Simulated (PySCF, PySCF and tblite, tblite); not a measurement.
# C₅H₆OS: conformers and averaged spectra, part 2 of 2

PySCF and tblite. Atoms count from 0. The steps go on from the part before.

## Step 9: The ensemble: properties at KT2/pcSseg-1 in chloroform

Job settings and geometry (Å):

```
{"job": {"study": "conf", "smiles": "COc1cccs1", "search": {"seed": 4230, "n_embed": 60, "ff_keep": 14, "window": 3.0, "nmax": 5, "temps": [200, 250, 298.15, 350, 400], "t_ref": 298.15, "order": 0.002}, "level": {"nmr": {"xc": "KT2", "basis": "pcSseg-1", "solvent": "chloroform"}, "sp": {"xc": "PBE0", "basis": "def2-SVP", "solvent": "chloroform"}, "uv": {"xc": "PBE0", "basis": "def2-SVPD", "nstates": 6, "ntriplets": 0, "solvent": "chloroform"}}, "kind": "conf"}, "charge": 0, "multiplicity": 1}
C     -2.348183    -0.046247    -0.032219
O     -1.357450    -0.907119     0.481029
C     -0.075024    -0.522214     0.294009
C      0.455102     0.571100    -0.317641
C      1.872022     0.567678    -0.279689
C      2.385354    -0.512154     0.351150
S      1.149070    -1.575702     0.928464
H     -3.301169    -0.511557     0.211174
H     -2.256325     0.059057    -1.117705
H     -2.291444     0.942655     0.433209
H     -0.119973     1.352066    -0.779675
H      2.471924     1.348760    -0.711210
H      3.411706    -0.765836     0.521377
```

Standard output:

```text
conformer  sym    E(xTB)   E(DFT)   G(298.15 K)  weight  dipole/D
    1     Cs      0.000    0.338    0.272   0.3874    1.280
    2     Cs      1.332    0.000    0.000   0.6126    2.258

mean shielding (ppm) by class
class atoms           200 K      250 K   298.15 K      350 K      400 K
  0 C  0            125.034    124.978    124.941    124.912    124.891
  1 O  1              220.9    220.778    220.697    220.633    220.587
  2 C  2              19.12     19.166     19.197     19.221     19.239
  3 C  3             89.505     89.384     89.303      89.24     89.195
  4 C  4             65.771     65.744     65.725     65.711     65.701
  5 C  5             78.035     78.101     78.144     78.179     78.204
  6 S  6            349.102     349.53    349.815    350.038    350.201
  7 H  7,8,9         27.484     27.483     27.483     27.482     27.482
  8 H  10            25.428     25.418     25.411     25.406     25.402
  9 H  11            24.775     24.769     24.765     24.761     24.759
 10 H  12            25.312     25.311     25.311     25.311     25.311
```

It took 95 s on 1 thread of Arm Neoverse V1, shared host. This counts the runs that the step sums up.

The search (ETKDG and KDG, MMFF94s, GFN2-xTB) embedded 60 structures, kept 2 distinct ones after the force field and 2 after xTB; 2 were carried on (window 3.0 kcal/mol at the search's own energies). Energies: PBE0/def2-SVP in chloroform with D3(BJ).

Conformer by conformer (298 K):

```tsv
no.	group	mirror pair	ΔE xTB	ΔE DFT	ΔG	weight (%)	μ (D)	C0–O1–C2–S6 (°)	A, B, C (GHz)
1	Cs	no	0.00	0.34	0.27	38.7	1.28	0	4.90, 1.94, 1.40
2	Cs	no	1.33	0.00	0.00	61.3	2.26	180	4.86, 1.81, 1.33
```

Energies in kcal/mol. ΔG holds xTB vibrations and rotation, symmetry numbers and mirror pairs.

Weights (%) by temperature:

```tsv
no.	200 K	250 K	298 K	350 K	400 K
2	66.6	63.4	61.3	59.6	58.4
1	33.4	36.6	38.7	40.4	41.6
```

Other ways of weighting, at the same temperature:

```tsv
scheme	2	1	mean μ (D)
DFT free energy	61	39	1.88
DFT energy, symmetry counted	64	36	1.91
DFT energy alone	64	36	1.91
xTB energy, symmetry counted	10	90	1.37
xTB free energy	9	91	1.36
lowest conformer only	100	0	2.26
equal weights	50	50	1.77
```

Shifts against references run at the same level (1H TMS 31.60, 13C TMS 186.2 ppm of shielding), by class of atoms, at 298 K:

```tsv
atoms	environment	no. 2	no. 1	average
C2	aromatic carbon bearing oxygen	167.6	166.1	167.0
C4	aromatic CH	120.1	121.0	120.5
C5	aromatic CH next to the ring sulfur	108.9	106.8	108.1
C3	aromatic CH	95.4	99.2	96.9
C0	methyl carbon bonded to O	60.6	62.3	61.3
H11	hydrogen on an aromatic CH	6.77	6.95	6.84
H12	hydrogen on an aromatic CH next to the ring sulfur	6.29	6.30	6.29
H10	hydrogen on an aromatic CH	6.07	6.39	6.19
H7, H8, H9	hydrogen on a methyl carbon bonded to O	4.11	4.14	4.12
O1	ether oxygen	222.2 (σ)	218.3 (σ)	220.7 (σ)
S6	aromatic ring sulfur	345 (σ)	358 (σ)	350 (σ)
```

Effective distances for nuclear Overhauser effects, ⟨r⁻⁶⟩^(−1/6) over all pairs of two classes (Å): H10···H11 2.60; H11···H12 2.62; H7···H10 2.89.

Lowest and brightest singlet by conformer (PBE0/def2-SVPD in chloroform): no. 2 5.28 and 5.28 eV; no. 1 5.30 and 5.30 eV.

## Step 10: Shieldings, conformer 1: B3LYP/pcSseg-1 in dimethylsulfoxide

Job settings and geometry (Å):

```
{"job": {"xc": "B3LYP", "basis": "pcSseg-1", "solvent": "dimethylsulfoxide", "kind": "nmr", "pop": false}, "charge": 0, "multiplicity": 1}
C     -2.414299     0.146442    -0.258850
O     -1.400060    -0.800791    -0.024507
C     -0.140882    -0.334668     0.058050
C      0.968260    -1.093159     0.281119
C      2.151490    -0.320513     0.316250
C      1.934168     1.001084     0.122319
S      0.260508     1.351279    -0.112889
H     -3.348477    -0.410355    -0.292445
H     -2.257121     0.665266    -1.210481
H     -2.453064     0.889248     0.545035
H      0.930667    -2.157643     0.413546
H      3.126129    -0.743352     0.481336
H      2.638292     1.807648     0.099142
```

Standard output:

```text
coarse grid: 11864 points
cycle   1  E = -667.3645659357  dE =  1.253e+00  |g| = 5.937e-01  |ddm| = 3.523e+00
cycle   2  E = -667.2886783589  dE =  7.589e-02  |g| = 8.512e-01  |ddm| = 1.066e+00
cycle   3  E = -667.4351224981  dE = -1.464e-01  |g| = 8.264e-02  |ddm| = 6.662e-01
cycle   4  E = -667.4364699845  dE = -1.347e-03  |g| = 2.834e-02  |ddm| = 8.888e-02
cycle   5  E = -667.4366486028  dE = -1.786e-04  |g| = 9.452e-03  |ddm| = 3.268e-02
cycle   6  E = -667.4366692835  dE = -2.068e-05  |g| = 3.091e-03  |ddm| = 1.228e-02
cycle   7  E = -667.4366713622  dE = -2.079e-06  |g| = 8.540e-04  |ddm| = 3.104e-03
final grid: 111232 points
cycle   8  E = -667.5019555564  dE = -3.319e-05  |g| = 6.073e-03  |ddm| = 2.739e-02
cycle   9  E = -667.5019482633  dE =  7.293e-06  |g| = 8.450e-03  |ddm| = 1.000e-02
cycle  10  E = -667.5019636259  dE = -1.536e-05  |g| = 1.338e-03  |ddm| = 6.400e-03
cycle  11  E = -667.5019640112  dE = -3.853e-07  |g| = 2.295e-04  |ddm| = 1.278e-03
cycle  12  E = -667.5019640219  dE = -1.077e-08  |g| = 9.998e-05  |ddm| = 3.045e-04
cycle  13  E = -667.5019640241  dE = -2.224e-09  |g| = 2.868e-05  |ddm| = 9.619e-05
cycle  14  E = -667.5019640243  dE = -1.712e-10  |g| = 8.144e-06  |ddm| = 2.581e-05
converged SCF energy = -667.5019640243

GIAO shielding tensors (ppm)
atom      isotropic    diamagn.    paramagn.     s11        s22        s33       span
  0 C      120.000     244.839    -124.839     88.690     93.249    178.061     89.372
  1 O      223.459     397.479    -174.019    101.153    275.975    293.250    192.097
  2 C        2.641     258.393    -255.752    -57.637      7.240     58.320    115.957
  3 C       74.640     251.451    -176.810     11.957     65.754    146.209    134.252
  4 C       50.770     252.267    -201.498    -36.622     38.282    150.649    187.271
  5 C       63.665     260.610    -196.945    -22.588     75.394    138.188    160.776
  6 S      304.411    1058.087    -753.676    182.756    327.782    402.695    219.939
  7 H       27.320      27.421      -0.101     22.953     25.638     33.371     10.418
  8 H       27.845      29.129      -1.285     24.380     25.873     33.281      8.901
  9 H       27.845      29.065      -1.220     24.383     25.872     33.280      8.897
 10 H       25.364      31.489      -6.125     21.823     25.348     28.922      7.098
 11 H       24.736      30.081      -5.345     21.846     24.566     27.797      5.950
 12 H       25.288      31.011      -5.723     21.951     25.311     28.600      6.649
```

Run time: 16 s. Hardware: 1 thread of Arm Neoverse V1, shared host; peak memory 0.85 GiB.

This run: HOMO -5.93 eV, LUMO -0.23 eV; dipole 1.48 D.

## Step 11: Shieldings, conformer 2: B3LYP/pcSseg-1 in dimethylsulfoxide

Job settings and geometry (Å):

```
{"job": {"xc": "B3LYP", "basis": "pcSseg-1", "solvent": "dimethylsulfoxide", "kind": "nmr", "pop": false}, "charge": 0, "multiplicity": 1}
C     -2.348183    -0.046247    -0.032219
O     -1.357450    -0.907119     0.481029
C     -0.075024    -0.522214     0.294009
C      0.455102     0.571100    -0.317641
C      1.872022     0.567678    -0.279689
C      2.385354    -0.512154     0.351150
S      1.149070    -1.575702     0.928464
H     -3.301169    -0.511557     0.211174
H     -2.256325     0.059057    -1.117705
H     -2.291444     0.942655     0.433209
H     -0.119973     1.352066    -0.779675
H      2.471924     1.348760    -0.711210
H      3.411706    -0.765836     0.521377
```

Standard output:

```text
coarse grid: 11864 points
cycle   1  E = -667.3692397169  dE =  1.229e+00  |g| = 5.823e-01  |ddm| = 3.505e+00
cycle   2  E = -667.3031568723  dE =  6.608e-02  |g| = 8.200e-01  |ddm| = 1.129e+00
cycle   3  E = -667.4368306765  dE = -1.337e-01  |g| = 8.117e-02  |ddm| = 6.914e-01
cycle   4  E = -667.4380676316  dE = -1.237e-03  |g| = 2.975e-02  |ddm| = 8.459e-02
cycle   5  E = -667.4382645742  dE = -1.969e-04  |g| = 9.646e-03  |ddm| = 3.395e-02
cycle   6  E = -667.4382860781  dE = -2.150e-05  |g| = 3.123e-03  |ddm| = 1.303e-02
cycle   7  E = -667.4382881961  dE = -2.118e-06  |g| = 9.398e-04  |ddm| = 3.230e-03
final grid: 111232 points
cycle   8  E = -667.5041375067  dE = -3.565e-05  |g| = 6.486e-03  |ddm| = 2.909e-02
cycle   9  E = -667.5041288850  dE =  8.622e-06  |g| = 9.185e-03  |ddm| = 1.084e-02
cycle  10  E = -667.5041466833  dE = -1.780e-05  |g| = 1.321e-03  |ddm| = 7.189e-03
cycle  11  E = -667.5041470450  dE = -3.617e-07  |g| = 2.317e-04  |ddm| = 1.354e-03
cycle  12  E = -667.5041470554  dE = -1.038e-08  |g| = 1.088e-04  |ddm| = 3.205e-04
cycle  13  E = -667.5041470580  dE = -2.640e-09  |g| = 2.904e-05  |ddm| = 1.072e-04
cycle  14  E = -667.5041470582  dE = -1.741e-10  |g| = 9.683e-06  |ddm| = 2.853e-05
converged SCF energy = -667.5041470582

GIAO shielding tensors (ppm)
atom      isotropic    diamagn.    paramagn.     s11        s22        s33       span
  0 C      121.365     244.806    -123.441     90.384     96.702    177.008     86.624
  1 O      227.497     397.516    -170.019    118.143    258.491    305.856    187.714
  2 C        1.870     254.841    -252.971    -57.322      2.596     60.336    117.658
  3 C       77.792     255.625    -177.833     16.580     58.550    158.246    141.666
  4 C       51.336     251.567    -200.231    -34.935     40.772    148.171    183.106
  5 C       61.787     260.609    -198.821    -28.442     77.629    136.175    164.617
  6 S      296.029    1056.570    -760.541    166.675    353.472    367.942    201.267
  7 H       27.392      27.597      -0.205     23.076     25.744     33.355     10.279
  8 H       27.811      29.656      -1.845     24.658     25.286     33.489      8.832
  9 H       27.815      29.662      -1.846     24.670     25.287     33.489      8.819
 10 H       25.612      33.186      -7.574     22.029     25.832     28.976      6.947
 11 H       24.887      30.483      -5.596     22.111     24.824     27.727      5.616
 12 H       25.313      30.396      -5.083     22.169     25.426     28.344      6.176
```

Wall time 16 s (1 thread of Arm Neoverse V1, shared host); peak memory 0.86 GiB.

In short: HOMO -5.99 eV, LUMO -0.28 eV; dipole 2.46 D.

## Step 12: The ensemble: properties at B3LYP/pcSseg-1 in dimethylsulfoxide

Job settings and geometry (Å):

```
{"job": {"study": "conf", "smiles": "COc1cccs1", "search": {"seed": 4230, "n_embed": 60, "ff_keep": 14, "window": 3.0, "nmax": 5, "temps": [200, 250, 298.15, 350, 400], "t_ref": 298.15, "order": 0.002}, "level": {"nmr": {"xc": "B3LYP", "basis": "pcSseg-1", "solvent": "dimethylsulfoxide"}, "change": "B3LYP/pcSseg-1; solvent dimethylsulfoxide", "top": 4}, "kind": "conf"}, "charge": 0, "multiplicity": 1}
C     -2.348183    -0.046247    -0.032219
O     -1.357450    -0.907119     0.481029
C     -0.075024    -0.522214     0.294009
C      0.455102     0.571100    -0.317641
C      1.872022     0.567678    -0.279689
C      2.385354    -0.512154     0.351150
S      1.149070    -1.575702     0.928464
H     -3.301169    -0.511557     0.211174
H     -2.256325     0.059057    -1.117705
H     -2.291444     0.942655     0.433209
H     -0.119973     1.352066    -0.779675
H      2.471924     1.348760    -0.711210
H      3.411706    -0.765836     0.521377
```

Standard output:

```text
conformer  sym    E(xTB)   E(DFT)   G(298.15 K)  weight  dipole/D
    1     Cs      0.000    1.107    1.041   0.1471    1.483
    2     Cs      1.332    0.000    0.000   0.8529    2.456

mean shielding (ppm) by class
class atoms           200 K      250 K   298.15 K      350 K      400 K
  0 C  0            121.273    121.216    121.164    121.115    121.074
  1 O  1            227.224    227.055    226.903    226.757    226.637
  2 C  2              1.922      1.954      1.984      2.011      2.034
  3 C  3             77.579     77.447     77.328     77.215     77.121
  4 C  4             51.298     51.274     51.253     51.232     51.216
  5 C  5             61.914     61.993     62.064     62.131     62.187
  6 S  6            296.596    296.946    297.263    297.564    297.814
  7 H  7,8,9         27.672     27.672     27.672     27.672     27.672
  8 H  10            25.596     25.585     25.576     25.567     25.559
  9 H  11            24.877     24.871     24.865      24.86     24.855
 10 H  12            25.311      25.31     25.309     25.308     25.308
```

It took 32 s on 1 thread of Arm Neoverse V1, shared host. This counts the runs that the step sums up.

Against the first level, at 298 K (shieldings, ppm; largest changes first):

```tsv
atoms	KT2/pcSseg-1 in chloroform	B3LYP/pcSseg-1 in dimethylsulfoxide	change
S6	350	297	-53
C2	19.2	2.0	-17.2
C5	78.1	62.1	-16.1
C4	65.7	51.3	-14.5
C3	89.3	77.3	-12.0
O1	220.7	226.9	+6.2
C0	124.9	121.2	-3.8
H7, H8, H9	27.48	27.67	+0.19
H10	25.41	25.58	+0.16
H11	24.77	24.86	+0.10
```

Weights: from PBE0/def2-SVP in chloroform energies 1: 39 %, 2: 61 %; from B3LYP/pcSseg-1 in dimethylsulfoxide energies 1: 15 %, 2: 85 % (with a dispersion term where the level has one and the same thermal terms, so they don't follow from the SCF energies alone). Times: 95 s and 32 s.

## Step 13: Outcome

This closing draws on all 2 parts.

| quantity | value |
| --- | --- |
| conformers | 2; the first in weight is no. 2 (Cs), 61 % at 298 K |
| root-mean-square dipole | 1.94 D |
| averaged 13C shifts (KT2/pcSseg-1 in chloroform) | 167.0, 120.5, 108.1, 96.9, 61.3 ppm |
| averaged 1H shifts (KT2/pcSseg-1 in chloroform) | 6.84, 6.29, 6.19, 4.12 ppm |

What this shows: At 298 K conformer 2 holds 61 % of the ensemble (67 % at 200 K, 58 % at 400 K). xTB puts no. 1 lowest, DFT no. 2. Among conformers over 5 %, C3 differs by 3.8 ppm, while the average moves by 0.3 ppm from 200 to 400 K. Going from KT2/pcSseg-1 in chloroform to B3LYP/pcSseg-1 in dimethylsulfoxide moves S6 most, by 53 ppm of raw shielding; the energies behind both averages, dispersion terms included where typed, rank the same conformer first.
